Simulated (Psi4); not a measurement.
**InH3F− ([InFH3]-) at HF/def2-TZVP (core potential, ints tolerance 1e-10, sweep point 5)**

Aim: the vertical ionisation energy of InH3F− ([InFH3]-) at HF/def2-TZVP (core potential, ints tolerance 1e-10, sweep point 5), from 2 runs. Input form: a Python script.

The results are computed with Psi4 1.11.

4 further runs of the same task are left out: 4 set aside as unsound or not needed.

## 1. Starting point

InH3F− has 5 atoms, charge -1, and is taken as a singlet. As SMILES, `[H][In-]([H])([H])[F]`. The shape comes from GFN2-xTB, which is rough for such elements, and wasn't checked as a minimum.

Bond lengths: In1–F2 2.018 Å, In1–H3 1.705 Å, In1–H4 1.704 Å, In1–H5 1.706 Å. Angles: F2–In1–H3 105.4°, F2–In1–H4 105.3°, F2–In1–H5 105.1°, H3–In1–H4 113.6°, H3–In1–H5 113.4°, H4–In1–H5 113.0°.

## 2. A single-point energy at HF/def2-TZVP (core potential, ints tolerance 1e-10, sweep point 5)

Contents of job.py:

```python
import psi4

psi4.set_memory('1600 MB')
psi4.set_num_threads(1)
psi4.core.set_output_file('output.dat', False)

m = psi4.geometry("""
-1 1
In     0.001730     0.003130    -0.134360
F      0.009540    -0.019260     1.883540
H      1.643850     0.009670    -0.593190
H     -0.832240     1.425350    -0.564970
H     -0.822880    -1.418880    -0.591010
symmetry c1
""")

psi4.set_options({
    'basis': 'def2-TZVP',
    'reference': 'rhf',
    'puream': True,
    'scf_type': 'direct',
    'ints_tolerance': 1e-10,
    'maxiter': 60,
})

energy_value = psi4.energy('scf')
print('E =', round(energy_value, 9))
for k, v in sorted(psi4.core.scalar_variables().items()):
    print(f'{k:45s} {v:18.10f}')
```

Started as:

```console
python job.py
```

output.dat:

```text
[...]
    !!!  WARNING: ECP capability is in beta. Please check occupations closely.  !!!
[...]
  Running in c1 symmetry.
[...]
  Nuclear repulsion =   74.489243747919261
[...]
  Multiplicity = 1
[...]
  Nalpha       = 17
  Nbeta        = 17
[...]
    Number of basis functions: 99
[...]
   @DF-RHF iter   1:  -290.34571238045243   -1.56045e+00   5.64798e-03 DIIS/ADIIS
[...]
   @RHF iter  10:  -290.46810776358916   -2.86994e-08   3.82305e-07 DIIS
[...]
    Orbital Energies [Eh]
    ---------------------
    Doubly Occupied:
       1A    -25.978624     2A     -5.149773     3A     -3.406708
       4A     -3.406028     5A     -3.406011     6A     -1.252055
       7A     -0.800254     8A     -0.800179     9A     -0.797579
      10A     -0.790386    11A     -0.790363    12A     -0.406349
      13A     -0.348300    14A     -0.348283    15A     -0.303002
      16A     -0.201167    17A     -0.200367
[...]
  @RHF Final Energy:  -290.46810776358916
   => Energetics <=
    Nuclear Repulsion Energy =             74.4892437479192608
    One-Electron Energy =                -633.1438500163088747
    Two-Electron Energy =                 268.1864985048005110
    Total Energy =                       -290.4681077635891597
[...]
 Multipole Moments:
 ------------------------------------------------------------------------------------
     Multipole            Electronic (a.u.)      Nuclear  (a.u.)        Total (a.u.)
 ------------------------------------------------------------------------------------
 L = 1.  Multiply by 2.5417464519 to convert [e a0] to [Debye]
 Dipole X            :         -0.0350102            0.0417026            0.0066924
 Dipole Y            :          0.1930901           -0.1774104            0.0156797
 Dipole Z            :        -15.6338850           14.9336129           -0.7002722
 Magnitude           :                                                    0.7004797
[...]
```

The script printed:

```text
E = -290.468107764
CURRENT ENERGY                                   -290.4681077636
CURRENT REFERENCE ENERGY                         -290.4681077636
DD SOLVATION ENERGY                                 0.0000000000
HF KINETIC ENERGY                                 174.9447550791
HF POTENTIAL ENERGY                              -465.4128628427
HF TOTAL ENERGY                                  -290.4681077636
HF VIRIAL RATIO                                     2.6603419041
NUCLEAR REPULSION ENERGY                           74.4892437479
ONE-ELECTRON ENERGY                              -633.1438500163
PCM POLARIZATION ENERGY                             0.0000000000
PE ENERGY                                           0.0000000000
SCF ITERATION ENERGY                             -290.4681077636
SCF ITERATIONS                                     10.0000000000
SCF TOTAL ENERGY                                 -290.4681077636
TWO-ELECTRON ENERGY                               268.1864985048
```

It took 3.9 s on 1 thread of Intel Xeon Platinum 8488C (Sapphire Rapids), shared host; peak memory 0.22 GiB.

## 3. Doublet neutral InH3F

Contents of calc.py:

```python
import psi4

psi4.set_memory('1600 MB')
psi4.set_num_threads(1)
psi4.set_output_file('run.log', False)

mol = psi4.geometry("""
0 2
In     0.001730     0.003130    -0.134360
F      0.009540    -0.019260     1.883540
H      1.643850     0.009670    -0.593190
H     -0.832240     1.425350    -0.564970
H     -0.822880    -1.418880    -0.591010
units angstrom
symmetry c1
""")

options = {'reference': 'uhf', 'puream': True, 'scf_type': 'direct', 'ints_tolerance': 1e-10, 'maxiter': 150}
psi4.set_options(options)

energy_value = psi4.energy("scf/def2-TZVP", molecule=mol)
print('E =', round(energy_value, 9))
for k, v in sorted(psi4.core.scalar_variables().items()):
    print(f'{k:45s} {v:18.10f}')
```

Started as:

```console
python calc.py
```

run.log:

```text
[...]
    !!!  WARNING: ECP capability is in beta. Please check occupations closely.  !!!
[...]
  Running in c1 symmetry.
[...]
  Nuclear repulsion =   74.489243747919261
[...]
  Multiplicity = 2
[...]
  Nalpha       = 17
  Nbeta        = 16
[...]
    Number of basis functions: 99
[...]
   @DF-UHF iter   1:  -290.19150697086252   -1.40625e+00   5.36193e-03 ADIIS/DIIS
[...]
   @UHF iter  20:  -290.30907338001310   -3.38010e-08   4.46179e-07 DIIS
[...]
   @S^2 Observed:                7.739089256E-01
[...]
    Orbital Energies [Eh]
    ---------------------
    Alpha Occupied:
       1A    -26.179739     2A     -5.411141     3A     -3.676378
       4A     -3.663099     5A     -3.662764     6A     -1.448934
       7A     -1.079432     8A     -1.059980     9A     -1.055832
      10A     -1.046207    11A     -1.045561    12A     -0.710231
      13A     -0.571233    14A     -0.543881    15A     -0.539855
      16A     -0.494110    17A     -0.433517
    Alpha Virtual:
      18A      0.057758    19A      0.080028    20A      0.085899
      21A      0.132429    22A      0.171758    23A      0.179351
      24A      0.191382    25A      0.238219    26A      0.262826
[...]
  @UHF Final Energy:  -290.30907338001310
   => Energetics <=
    Nuclear Repulsion Energy =             74.4892437479192608
    One-Electron Energy =                -625.1396659091979018
    Two-Electron Energy =                 260.3413487812654807
    Total Energy =                       -290.3090733800131034
  UHF NO Occupations:
  HONO-2 :   15  A 1.9974666
  HONO-1 :   16  A 1.9908028
[...]
 Multipole Moments:
 ------------------------------------------------------------------------------------
     Multipole            Electronic (a.u.)      Nuclear  (a.u.)        Total (a.u.)
 ------------------------------------------------------------------------------------
 L = 1.  Multiply by 2.5417464519 to convert [e a0] to [Debye]
 Dipole X            :         -0.6080573            0.0417026           -0.5663547
 Dipole Y            :          1.1100980           -0.1774104            0.9326876
 Dipole Z            :        -16.5966821           14.9336129           -1.6630693
 Magnitude           :                                                    1.9890860
[...]
```

Standard output:

```text
E = -290.30907338
CURRENT ENERGY                                   -290.3090733800
CURRENT REFERENCE ENERGY                         -290.3090733800
DD SOLVATION ENERGY                                 0.0000000000
HF KINETIC ENERGY                                 174.6926754694
HF POTENTIAL ENERGY                              -465.0017488494
HF TOTAL ENERGY                                  -290.3090733800
HF VIRIAL RATIO                                     2.6618273926
NUCLEAR REPULSION ENERGY                           74.4892437479
ONE-ELECTRON ENERGY                              -625.1396659092
PCM POLARIZATION ENERGY                             0.0000000000
PE ENERGY                                           0.0000000000
SCF ITERATION ENERGY                             -290.3090733800
SCF ITERATIONS                                     20.0000000000
SCF TOTAL ENERGY                                 -290.3090733800
TWO-ELECTRON ENERGY                               260.3413487813
```

Run time: 4.5 s. Hardware: 1 thread of Intel Xeon Platinum 8488C (Sapphire Rapids), shared host; peak memory 0.22 GiB.

## 4. Results

At HF/def2-TZVP (core potential, ints tolerance 1e-10, sweep point 5):

| quantity | value |
| --- | --- |
| singlet InH3F−: total energy | -290.46811 Eh |
| singlet InH3F−: HOMO energy | -5.45 eV |
| singlet InH3F−: LUMO energy | 5.86 eV |
| singlet InH3F−: HOMO–LUMO gap (to an unbound level, set by the basis) | 11.32 eV |
| doublet neutral InH3F: total energy | -290.30907 Eh |
| doublet neutral InH3F: dipole moment | 5.06 D |
| doublet neutral InH3F: HOMO energy (highest over α and β) | -10.74 eV |
| doublet neutral InH3F: LUMO energy (lowest over α and β) | -3.33 eV |
| doublet neutral InH3F: ⟨S²⟩ | 0.774 |
| vertical detachment energy (to the doublet neutral) | 4.328 eV |

In words: The vertical ionisation energy comes to 4.33 eV (418 kJ/mol). −ε(HOMO) before ionisation, 5.45 eV, is 1.12 eV above this ionisation energy.
